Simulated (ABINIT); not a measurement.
Crystal: Pa.

```
CELL_PARAMETERS angstrom
-1.96250 1.96250 1.61900
1.96250 -1.96250 1.61900
1.96250 1.96250 -1.61900
ATOMIC_POSITIONS crystal
Pa 0.00000 0.00000 0.00000
```

Base run:

| Quantity | Value |
| --- | --- |
| Program | ABINIT 10.8.3 (patched build) |
| Functional | LDA |
| Potentials or basis | PseudoDojo NC SR LDA v0.4.1 standard with unnamed-code NC actinides |
| Cutoff | 1796 eV |
| k mesh | 8 × 8 × 8 |
| Occupations | fermi-dirac, width 0.05 eV |
| Spin | no spin polarisation |

Its results: band gap on the k mesh none (metal or under the smearing width); pressure -8.3 GPa.

The run is repeated on the same cell with these changes: k mesh from 8 × 8 × 8 to 16 × 16 × 16; occupations from fermi-dirac, width 0.05 eV to fermi-dirac, width 0.136 eV. What comes out?

Band gap on the k mesh none (metal or under the smearing width); pressure -7.6 GPa.

Caveats: spin-orbit coupling is left out, which moves the levels of the heavy elements.

Not every run made on this cell is shown here.

Cost: of two timed runs behind this, the shorter needed 6.3 min of wall time and the longer 40 min, on 4 MPI ranks of AMD EPYC 7571. For example: LDA single point, 6.3 min. The hosts were shared with other jobs, which can slow a run.
